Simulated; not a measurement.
**TlSnSe3: a trial structure relaxed**

Aim: relax TlSnSe3 from this start, cubic perovskite type (Pm-3m, No. 221), and see where it ends.

Method: DFT PBE, scalar-relativistic, plane waves, PAW.

### Step 1. The system as given

The structure is cubic, space group Pm-3m (No. 221). Conventional cell: a = 5.017 Å, b = 5.017 Å, c = 5.017 Å, α = 90.00°, β = 90.00°, γ = 90.00°. Tl (site symmetry m-3m) has 12 Se at 3.55 Å in its first shell of neighbours. Sn (site symmetry m-3m) has 6 Se at 2.51 Å in its first shell of neighbours. Around Se (site symmetry 4/mmm) lie 2 Sn at 2.51 Å and 4 Tl at 3.55 Å.

As a file:

```
CELL_PARAMETERS angstrom
5.01658 0.00000 0.00000
0.00000 5.01658 0.00000
0.00000 0.00000 5.01658
ATOMIC_POSITIONS crystal
Tl 0.00000 0.00000 0.00000
Sn 0.50000 0.50000 0.50000
Se 0.00000 0.50000 0.50000
Se 0.50000 0.00000 0.50000
Se 0.50000 0.50000 0.00000
```

### Step 2. Probe: one point at the start

Contents of input.yaml:

```yaml
crystal:
  lattice:
    - [5.0165811828, 0.0, 0.0]
    - [0.0, 5.0165811828, 0.0]
    - [0.0, 0.0, 5.0165811828]
  atoms:
    - { symbol: Tl, position: [0.0, 0.0, 0.0] }
    - { symbol: Sn, position: [0.5, 0.5, 0.5] }
    - { symbol: Se, position: [0.0, 0.5, 0.5] }
    - { symbol: Se, position: [0.5, 0.0, 0.5] }
    - { symbol: Se, position: [0.5, 0.5, 0.0] }
basis:
  ecutwfc: 420
kpoints:
  mp_grid: { grid: [4, 4, 4] }
hamiltonian:
  xc: pbe
scf:
  occupations: { method: gaussian, width: 0.1 }
  lower_state_search: "off"
output:
  forces: true
  stress: true
  eigenvalues: true
```

Started as:

```bash
$ dft run input.yaml --threads 1 --pin off --max-ram 2560MiB --backend cpu --events-out ev --progress --plain --runs-dir out
```

What it wrote (excerpt; [...] marks lines left out):

```text
[...]
SCF converged after 6 iterations
Free energy (F): -33874.740458 eV
[...]
E sigma→0 (E₀):  -33874.726181 eV
Entropy (-TS):   -0.028554 eV (-5.711 meV/atom)
Fermi energy:    8.735315 eV
[...]
--- Forces (eV/Å), atoms counted from 1 ---
  atom   1  Tl    -0.00000000    -0.00000000     0.00000000
  atom   2  Sn     0.00000000    -0.00000000     0.00000000
  atom   3  Se     0.00000000    -0.00000000     0.00000000
  atom   4  Se    -0.00000000    -0.00000000     0.00000000
  atom   5  Se     0.00000000    -0.00000000    -0.00000000
[...]
--- Stress (GPa, compression-positive) ---
       11.874410       0.000000       0.000000
        0.000000      11.874410       0.000000
        0.000000       0.000000      11.874410
  P = ⅓ Tr σ = 11.8744 GPa (118.744 kbar)
--- Band table (eV; the first three rows and the last of 10) ---
[...]
```

It took 4.7 s on 1 thread of Arm Neoverse V1, shared host; peak memory 0.39 GiB.

The probe gives pressure 11.9 GPa, largest force 0.00 eV/Å, gap on this mesh none (metal). Stress or forces are large, so a loose relaxation on a coarse mesh comes first.

### Step 3. A loose first relaxation

Changes to input.yaml since step 2:

```diff
@@ -24 +24,6 @@
   eigenvalues: true
+relax:
+  adjacent_minimum: "off"
+  f_tol: 0.04
+  max_steps: 70
+  cell: { stress_tol: 0.4 }
```

Started as:

```bash
$ dft run input.yaml --threads 1 --pin off --max-ram 2560MiB --backend cpu --events-out ev --progress --plain --runs-dir out
```

What it wrote:

```text
Warning: RAYON_NUM_THREADS=1 ignored (pool sized by the plan → 1); use --threads N
Engine: dft, aarch64-unknown-linux-gnu
Pseudopotentials: kind: paw
Pseudopotential: Tl, paw, valence charge 13, recommended cutoff 420 eV (normal), Tl.paw
Pseudopotential: Sn, paw, valence charge 14, recommended cutoff 420 eV (normal), Sn.paw
Pseudopotential: Se, paw, valence charge 16, recommended cutoff 420 eV (normal), Se.paw
Functional definition: PBE
  parameter kappa = 0.804
  parameter beta = 0.06672455060314922
  exchange = pbe_x(kappa = kappa, mu = beta*pi^2/3)
  correlation = pbe_c(beta = beta)
Crystal: 5 atoms, lattice volume = 126.248 Å³
Basis set: ecut = 420 eV, 2517 PW (Γ), exchange–correlation on 72×72×72 points (8 copies of the dense FFT grid, shifted against one another)
Bands: 45, of which v1, the nominal top of the filled ones, is band 38 counted from 1 (37 counted from 0)
Symmetry: 48 space group operations
Space group: Pm-3m (ITA 221), of the structure as read, at distance tolerance 5.0e-5 Å
k-points: 10 of 64
Non-local potential: Tl, projectors of the file, l = 0: 2, l = 1: 2, l = 2: 2, l = 3: 1
Non-local potential: Sn, projectors of the file, l = 0: 2, l = 1: 2, l = 2: 2, l = 3: 2
Non-local potential: Se, projectors of the file, l = 0: 2, l = 1: 2, l = 2: 3, l = 3: 1
PAW form: soft (Blöchl's): semilocal exchange-correlation on the pseudo side does not see the compensation charge
PAW one-centre angular grid: Tl, 590 points (default); XC on 64 Gauss nodes
PAW one-centre angular grid: Sn, 590 points (default); XC on 64 Gauss nodes
PAW one-centre angular grid: Se, 590 points (default); XC on 64 Gauss nodes
Initial density: superposition of atomic densities (neutral atoms: chi_scale 0, normalization atom), corrected by the library's trained network
Initial wavefunctions: pseudopotential atomic-orbital guess
Functional: x = pbe(κ = 0.804, μ = 0.2195149727645171), c = pbe(β = 0.06672455060314922)
SCF iter   1: F=—  HF=-33874.740984 eV  |F-HF|=—  |Δ(HF+E_count)|=         —  Δρ=1.31e-3  dr2=1.98e-3  ethr=1.77e-3  ⟨swp⟩=6.9  Hψ=1848  notcnv=0
preconditioner: auto → LDOS  [insulator: Δε(μ)=0.175 eV  Ē_g=14.505 eV  σ=0.100 eV  W_gap=0.64  n_scr=26 (ndim 8)  ℏωp=22.2 eV  f_vac=0.019  D(μ)=5.71/eV (n_scr^D=56)  ε∞_Penn≈3.3  β→1.0]
SCF iter   2: F=—  HF=-33874.740607 eV  |F-HF|=—  |Δ(HF+E_count)|=   3.77e-4  Δρ=4.81e-4  dr2=4.20e-4  ethr=2.64e-6  ⟨swp⟩=2.1  Hψ=906  notcnv=0  defer=1
SCF iter   3: F=—  HF=-33874.740566 eV  |F-HF|=—  |Δ(HF+E_count)|=   4.09e-5  Δρ=2.85e-4  dr2=1.09e-4  ethr=5.60e-7  ⟨swp⟩=2.0  Hψ=806  notcnv=0  defer=1
SCF iter   4: F=—  HF=-33874.740506 eV  |F-HF|=—  |Δ(HF+E_count)|=   6.05e-5  Δρ=5.36e-5  dr2=4.00e-6  ethr=1.46e-7  ⟨swp⟩=2.0  Hψ=787  notcnv=0  defer=1
SCF iter   5: F=—  HF=-33874.740458 eV  |F-HF|=—  |Δ(HF+E_count)|=   4.83e-5  Δρ=1.03e-5  dr2=1.06e-7  ethr=5.33e-9  ⟨swp⟩=2.0  Hψ=606  notcnv=0  defer=1
SCF iter   6: F=-33874.740458 eV  HF=-33874.740458 eV  |F-HF|=3.04e-8  |Δ(HF+E_count)|=   1.06e-7  Δρ=3.28e-6  dr2=1.76e-8  ethr=1.33e-10  ⟨swp⟩=8.7  Hψ=1999  notcnv=0
SCF 1 converged in 6 iterations: F = -33874.740458 eV  dr2 = 1.76e-8
relax step   1: F+E_penalty+E_count = -33874.74045761 eV  Δ(F+E_penalty+E_count) = +0.000e0 eV  max|allowed force component| = 4.113e-29 eV/Å  Δτ_max = 0.0000 Å  P = +11.874 GPa  Ω = 126.248 Å³  (6 SCF iters, dr2 threshold 1.00e-7 eV, accepted)
Crystal: 5 atoms, lattice volume = 145.626 Å³
Basis set: ecut = 420 eV, 2897 PW (Γ), exchange–correlation on 72×72×72 points (8 copies of the dense FFT grid, shifted against one another)
Initial density: handed on by an earlier stage of this run
Initial wavefunctions: those handed on with the density
iter 1 solved again at ethr=4.91e-5 eV; its pass at ethr=3.10e-3 eV (dr2=3.68e-2 eV) is discarded
SCF iter   1: F=—  HF=-33875.534262 eV  |F-HF|=—  |Δ(HF+E_count)|=         —  Δρ=4.61e-3  dr2=3.68e-2  ethr=4.91e-5  ⟨swp⟩=1.7  Hψ=2816  notcnv=0
preconditioner: auto → LDOS  [insulator: Δε(μ)=0.154 eV  Ē_g=10.534 eV  σ=0.100 eV  W_gap=0.64  n_scr=32 (ndim 8)  ℏωp=18.2 eV  f_vac=0.037  D(μ)=6.32/eV (n_scr^D=56)  ε∞_Penn≈4.0  β→1.0]
SCF iter   2: F=—  HF=-33875.524779 eV  |F-HF|=—  |Δ(HF+E_count)|=   9.48e-3  Δρ=1.68e-3  dr2=5.08e-3  ethr=4.90e-5  ⟨swp⟩=2.2  Hψ=752  notcnv=0
SCF iter   3: F=—  HF=-33875.522733 eV  |F-HF|=—  |Δ(HF+E_count)|=   2.05e-3  Δρ=6.25e-4  dr2=5.45e-4  ethr=6.78e-6  ⟨swp⟩=2.0  Hψ=883  notcnv=0
SCF iter   4: F=—  HF=-33875.522482 eV  |F-HF|=—  |Δ(HF+E_count)|=   2.51e-4  Δρ=1.25e-4  dr2=2.27e-5  ethr=7.26e-7  ⟨swp⟩=2.0  Hψ=773  notcnv=0
SCF iter   5: F=—  HF=-33875.522377 eV  |F-HF|=—  |Δ(HF+E_count)|=   1.05e-4  Δρ=2.96e-5  dr2=1.69e-6  ethr=3.03e-8  ⟨swp⟩=2.0  Hψ=589  notcnv=0
SCF iter   6: F=-33875.522377 eV  HF=-33875.522377 eV  |F-HF|=3.41e-8  |Δ(HF+E_count)|=   1.67e-7  Δρ=8.08e-6  dr2=7.57e-8  ethr=6.67e-10  ⟨swp⟩=9.7  Hψ=2389  notcnv=0
SCF 2 converged in 6 iterations: F = -33875.522377 eV  dr2 = 7.57e-8
relax step   2: F+E_penalty+E_count = -33875.52237670 eV  Δ(F+E_penalty+E_count) = -7.819e-1 eV  max|allowed force component| = 2.012e-29 eV/Å  Δτ_max = 0.0000 Å  P = +2.339 GPa  Ω = 145.626 Å³  energy of the carried Pulay correction = -5.230e-3 eV  (6 SCF iters, dr2 threshold 5.00e-7 eV, accepted)
Crystal: 5 atoms, lattice volume = 151.315 Å³
Basis set: ecut = 420 eV, 2945 PW (Γ), exchange–correlation on 72×72×72 points (8 copies of the dense FFT grid, shifted against one another)
iter 1 solved again at ethr=3.78e-6 eV; its pass at ethr=3.10e-3 eV (dr2=2.83e-3 eV) is discarded
SCF iter   1: F=—  HF=-33875.574168 eV  |F-HF|=—  |Δ(HF+E_count)|=         —  Δρ=1.12e-3  dr2=2.68e-3  ethr=3.78e-6  ⟨swp⟩=2.2  Hψ=2499  notcnv=0
preconditioner: auto → LDOS  [insulator: Δε(μ)=0.147 eV  Ē_g=10.414 eV  σ=0.100 eV  W_gap=0.62  n_scr=32 (ndim 8)  ℏωp=17.9 eV  f_vac=0.038  D(μ)=6.54/eV (n_scr^D=56)  ε∞_Penn≈3.9  β→1.0]
SCF iter   2: F=—  HF=-33875.573385 eV  |F-HF|=—  |Δ(HF+E_count)|=   7.83e-4  Δρ=4.50e-4  dr2=3.86e-4  ethr=3.57e-6  ⟨swp⟩=2.0  Hψ=669  notcnv=0
SCF iter   3: F=—  HF=-33875.573115 eV  |F-HF|=—  |Δ(HF+E_count)|=   2.70e-4  Δρ=1.66e-4  dr2=3.94e-5  ethr=5.14e-7  ⟨swp⟩=2.1  Hψ=787  notcnv=0
SCF iter   4: F=—  HF=-33875.573099 eV  |F-HF|=—  |Δ(HF+E_count)|=   1.69e-5  Δρ=3.30e-5  dr2=1.72e-6  ethr=5.26e-8  ⟨swp⟩=2.0  Hψ=788  notcnv=0
SCF iter   5: F=-33875.573099 eV  HF=-33875.573099 eV  |F-HF|=8.32e-8  |Δ(HF+E_count)|=   6.52e-7  Δρ=7.25e-6  dr2=9.68e-8  ethr=6.67e-10  ⟨swp⟩=7.7  Hψ=2143  notcnv=0
SCF 3 converged in 5 iterations: F = -33875.573099 eV  dr2 = 9.68e-8
relax step   3: F+E_penalty+E_count = -33875.57309911 eV  Δ(F+E_penalty+E_count) = -5.072e-2 eV  max|allowed force component| = 9.572e-29 eV/Å  Δτ_max = 0.0000 Å  P = +0.660 GPa  Ω = 151.315 Å³  energy of the carried Pulay correction = -6.628e-3 eV  (5 SCF iters, dr2 threshold 5.00e-7 eV, accepted)
Crystal: 5 atoms, lattice volume = 154.135 Å³
Basis set: ecut = 420 eV, 2969 PW (Γ), exchange–correlation on 72×72×72 points (8 copies of the dense FFT grid, shifted against one another)
iter 1 solved again at ethr=9.49e-7 eV; its pass at ethr=3.10e-3 eV (dr2=7.12e-4 eV) is discarded
SCF iter   1: F=—  HF=-33875.578138 eV  |F-HF|=—  |Δ(HF+E_count)|=         —  Δρ=5.11e-4  dr2=6.07e-4  ethr=9.49e-7  ⟨swp⟩=3.0  Hψ=2524  notcnv=0
preconditioner: auto → LDOS  [insulator: Δε(μ)=0.143 eV  Ē_g=10.349 eV  σ=0.100 eV  W_gap=0.60  n_scr=32 (ndim 8)  ℏωp=17.7 eV  f_vac=0.045  D(μ)=6.98/eV (n_scr^D=56)  ε∞_Penn≈3.9  β→1.0]
SCF iter   2: F=—  HF=-33875.577945 eV  |F-HF|=—  |Δ(HF+E_count)|=   1.92e-4  Δρ=2.00e-4  dr2=6.79e-5  ethr=8.09e-7  ⟨swp⟩=2.0  Hψ=669  notcnv=0
SCF iter   3: F=—  HF=-33875.577815 eV  |F-HF|=—  |Δ(HF+E_count)|=   1.30e-4  Δρ=8.05e-5  dr2=9.34e-6  ethr=9.05e-8  ⟨swp⟩=2.0  Hψ=798  notcnv=0
SCF iter   4: F=—  HF=-33875.577810 eV  |F-HF|=—  |Δ(HF+E_count)|=   4.87e-6  Δρ=2.05e-5  dr2=6.74e-7  ethr=1.25e-8  ⟨swp⟩=2.0  Hψ=792  notcnv=0
SCF iter   5: F=-33875.577810 eV  HF=-33875.577810 eV  |F-HF|=3.07e-9  |Δ(HF+E_count)|=   3.47e-8  Δρ=3.34e-6  dr2=1.90e-8  ethr=6.67e-10  ⟨swp⟩=7.5  Hψ=1884  notcnv=0
SCF 4 converged in 5 iterations: F = -33875.577810 eV  dr2 = 1.90e-8
relax step   4: F+E_penalty+E_count = -33875.57781018 eV  Δ(F+E_penalty+E_count) = -4.711e-3 eV  max|allowed force component| = 9.782e-30 eV/Å  Δτ_max = 0.0000 Å  P = -0.034 GPa  Ω = 154.135 Å³  energy of the carried Pulay correction = -7.300e-3 eV  (5 SCF iters, dr2 threshold 5.00e-7 eV, accepted)
Initial wavefunctions: pseudopotential atomic-orbital guess (no wavefunctions were taken with the density)
iter 1 solved again at ethr=2.59e-7 eV; its pass at ethr=3.10e-3 eV (dr2=1.94e-4 eV) is discarded
SCF iter   1: F=—  HF=-33875.553788 eV  |F-HF|=—  |Δ(HF+E_count)|=         —  Δρ=1.18e-3  dr2=6.43e-5  ethr=2.59e-7  ⟨swp⟩=3.0  Hψ=2895  notcnv=0
preconditioner: auto → LDOS  [insulator: Δε(μ)=0.144 eV  Ē_g=10.358 eV  σ=0.100 eV  W_gap=0.60  n_scr=32 (ndim 8)  ℏωp=17.7 eV  f_vac=0.042  D(μ)=7.00/eV (n_scr^D=56)  ε∞_Penn≈3.9  β→1.0]
SCF iter   2: F=—  HF=-33875.583507 eV  |F-HF|=—  |Δ(HF+E_count)|=   2.97e-2  Δρ=5.91e-5  dr2=7.44e-6  ethr=8.58e-8  ⟨swp⟩=2.0  Hψ=678  notcnv=0
SCF iter   3: F=—  HF=-33875.583497 eV  |F-HF|=—  |Δ(HF+E_count)|=   9.96e-6  Δρ=2.08e-5  dr2=9.23e-7  ethr=9.91e-9  ⟨swp⟩=2.0  Hψ=675  notcnv=0
SCF iter   4: F=—  HF=-33875.583499 eV  |F-HF|=—  |Δ(HF+E_count)|=   2.05e-6  Δρ=1.37e-5  dr2=4.36e-7  ethr=1.23e-9  ⟨swp⟩=2.0  Hψ=821  notcnv=0
SCF iter   5: F=—  HF=-33875.583499 eV  |F-HF|=—  |Δ(HF+E_count)|=   1.67e-7  Δρ=2.51e-6  dr2=1.08e-8  ethr=5.82e-10  ⟨swp⟩=2.0  Hψ=821  notcnv=0
SCF iter   6: F=-33875.583499 eV  HF=-33875.583499 eV  |F-HF|=1.46e-10  |Δ(HF+E_count)|=   1.47e-8  Δρ=5.06e-7  dr2=3.92e-10  ethr=4.27e-12  ⟨swp⟩=6.1  Hψ=1658  notcnv=0
SCF 5 converged in 6 iterations: F = -33875.583499 eV  dr2 = 3.92e-10
relax step   5: F+E_penalty+E_count = -33875.58349855 eV  Δ(F+E_penalty+E_count) = -5.688e-3 eV  max|allowed force component| = 2.979e-29 eV/Å  Δτ_max = 0.0000 Å  P = -0.046 GPa  Ω = 154.135 Å³  stress off target by 4.56e-2 GPa  SCF on the basis re-selected at this cell (its energy is not comparable with the rows above)  (6 SCF iters)
basis re-selected at this cell: Δ(F+E_penalty+E_count) = -5.688e-3 eV, ΔP = -0.012 GPa vs the last step (what re-selecting the basis moved, of the pressure what is left beyond the Pulay correction that the steps carried, after the strain that the cell walked since its last selection, with what the two solves' SCF thresholds leave and, on support functions, any second-order correction that the steps lacked; it is no measure of the basis error at this ecutwfc). This SCF's stress stands 4.56e-2 GPa from its target on what of the cell is left free (relax.cell.stress_tol is 4.00e-1 GPa) and its largest allowed force component is 2.98e-29 eV/Å (relax.f_tol is 4.00e-2 eV/Å): within both
SCF converged after 6 iterations
Free energy (F): -33875.583499 eV
Harris-Foulkes:  -33875.583499 eV  (|F-HF|=1.46e-10)
Internal energy: -33875.548534 eV  (E = F + TS)
E sigma→0 (E₀):  -33875.566016 eV
Entropy (-TS):   -0.034964 eV (-6.993 meV/atom)
Fermi energy:    6.172650 eV
--- Per-component energies (eV) ---
  E_band       = -1379.683569
  E_kinetic    = 870.550873
  E_local      = -10207.086982  (includes V_loc(G=0)·N_el)
  E_nonlocal   = -1500.436253
  E_hartree    = 4979.641002
  E_xc         = -922.445522
  E_vxc        = -527.887094  (∫ρ·V_xc dr)
  E_paw        = -20036.192887  (= ΣΔE_a)
  E_vpaw       = 25.893555  (= ΣTr[D̂ρ^β])
  E_aug_tail   = -0.001766  (compensation charges beyond the density's cutoff)
  E_ewald      = -7059.576999
  E_smearing   = -0.034964  (= −TS)
  E_closure    = 0.000000  (closes the sum)
  Σ components = -33875.583499   (vs F -33875.583499, Δ=0.00e0)
--- Forces (eV/Å), atoms counted from 1 ---
  atom   1  Tl    -0.00000000     0.00000000     0.00000000
  atom   2  Sn     0.00000000    -0.00000000     0.00000000
  atom   3  Se    -0.00000000     0.00000000     0.00000000
  atom   4  Se     0.00000000    -0.00000000     0.00000000
  atom   5  Se     0.00000000    -0.00000000     0.00000000
  max |Σ_I F_I| component: 4.04e-29 eV/Å
--- Stress (GPa, compression-positive) ---
       -0.045577       0.000000      -0.000000
        0.000000      -0.045577      -0.000000
       -0.000000      -0.000000      -0.045577
  P = ⅓ Tr σ = -0.0456 GPa (-0.456 kbar)
--- Band table (eV; the first three rows and the last of 10) ---
  k-point 0: bands = ["-40.7040", "-40.7035", "-40.7035", "-40.6573", "-40.6573", "-40.6573", "-40.6564", "-40.6564", "-40.6564", "-40.5389", "-40.5389", "-40.5389", "-40.5385", "-40.5385", "-40.5381", "-15.4438", "-15.4438", "-15.3488", "-15.3488", "-15.3488", "-7.0110", "-5.1485", "-5.1485", "-4.2272", "-4.2272", "-4.2272", "-4.2054", "-4.2054", "1.5256", "1.6868", "1.6868", "1.6868", "2.4883", "5.5512", "5.5512", "5.5512", "5.6402", "5.6402", "5.6402", "11.2035", "11.2035", "11.2035", "12.0638", "12.0638", "12.0638"]
  k-point 1: bands = ["-40.7039", "-40.7035", "-40.7035", "-40.6574", "-40.6572", "-40.6572", "-40.6565", "-40.6565", "-40.6564", "-40.5389", "-40.5389", "-40.5389", "-40.5385", "-40.5385", "-40.5382", "-15.4438", "-15.4392", "-15.3493", "-15.3493", "-15.3488", "-6.8392", "-5.4238", "-5.1327", "-4.2303", "-4.2303", "-4.2271", "-4.2198", "-4.2115", "0.5405", "1.8067", "1.8067", "1.8119", "3.8270", "5.2408", "5.2408", "5.4957", "5.6758", "5.6758", "6.2975", "9.7173", "10.6875", "10.6875", "12.2282", "12.6993", "13.1187"]
  k-point 2: bands = ["-40.7038", "-40.7035", "-40.7035", "-40.6574", "-40.6569", "-40.6569", "-40.6569", "-40.6569", "-40.6564", "-40.5389", "-40.5389", "-40.5389", "-40.5385", "-40.5384", "-40.5382", "-15.4438", "-15.4346", "-15.3497", "-15.3497", "-15.3488", "-6.5593", "-5.8108", "-5.1163", "-4.2347", "-4.2334", "-4.2334", "-4.2269", "-4.2142", "0.2724", "1.4752", "1.9445", "1.9445", "4.9010", "4.9010", "5.2853", "5.3637", "5.7552", "5.7552", "7.2548", "9.0073", "10.0487", "10.3550", "10.3550", "12.4459", "14.1734"]
  k-point 9: bands = ["-40.7035", "-40.7035", "-40.7035", "-40.6569", "-40.6569", "-40.6569", "-40.6568", "-40.6568", "-40.6568", "-40.5390", "-40.5388", "-40.5388", "-40.5384", "-40.5384", "-40.5384", "-15.4297", "-15.4297", "-15.3506", "-15.3506", "-15.3506", "-5.7718", "-5.7718", "-5.7718", "-4.2197", "-4.2197", "-4.1983", "-4.1983", "-4.1983", "-2.5823", "1.8390", "3.4693", "3.4693", "3.4693", "5.4371", "5.4371", "6.7024", "6.7024", "6.7024", "8.4901", "8.4901", "8.4901", "10.5409", "11.2666", "11.2666", "11.2666"]
--- Relaxed structure (4 steps of the walk, 4 accepted, 1 SCFs on fresh bases) ---
  F+E_penalty+E_count = -33875.58349855 eV   max|allowed force component| = 2.979e-29 eV/Å   (the final SCF, on the basis selected at the relaxed cell)
  cell:  # Å, volume = 154.1352 Å³
    - [5.36167608037582, 2.16667118743564e-33, 1.2839532962581574e-34]
    - [1.1395085504291146e-33, 5.361676080375821, 3.851859888774472e-34]
    - [1.2839532962581574e-34, 3.851859888774472e-34, 5.36167608037582]
  atoms:
    - { symbol: Tl, position: [8.334107968342139e-35, -6.1985927785212955e-37, 3.9990921154434746e-38] }
    - { symbol: Sn, position: [0.5, 0.5, 0.5] }
    - { symbol: Se, position: [-1.1037494238293439e-35, 0.5, 0.5] }
    - { symbol: Se, position: [0.5, 5.798683567460141e-37, 0.5] }
    - { symbol: Se, position: [0.5, 0.5, 3.999092114861929e-38] }
```

Wall time 25 s (1 thread of Arm Neoverse V1, shared host); peak memory 0.42 GiB.

Step by step:

| step | E - E(step 1) (eV/cell) | largest force component (eV/Å) | pressure (GPa) | volume (Å³) |
| --- | --- | --- | --- | --- |
| 1 | 0.0000 | 0.0000 | 11.87 | 126.25 |
| 2 | -0.7819 | 0.0000 | 2.34 | 145.63 |
| 3 | -0.8326 | 0.0000 | 0.66 | 151.32 |
| 4 | -0.8374 | 0.0000 | -0.03 | 154.14 |
| 5 | -0.8430 | 0.0000 | -0.05 | 154.14 |

Step 1 is the start. Step 5 repeats the geometry before it on a plane-wave basis chosen anew for that cell, so its energy need not be comparable with the rows above.

|  | before | after | change |
| --- | --- | --- | --- |
| a (Å) | 5.017 | 5.362 | +6.9 % |
| b (Å) | 5.017 | 5.362 | +6.9 % |
| c (Å) | 5.017 | 5.362 | +6.9 % |
| volume (Å³/atom) | 25.25 | 30.83 | +22.1 % |
| shortest distance (Å) | 2.508 | 2.681 | +6.9 % |
| space group (0.01 Å) | Pm-3m | Pm-3m | same |

The run keeps the 48 symmetry operations of the start, so it could not have lowered the symmetry.

(Part 1 of 2 ends here.)
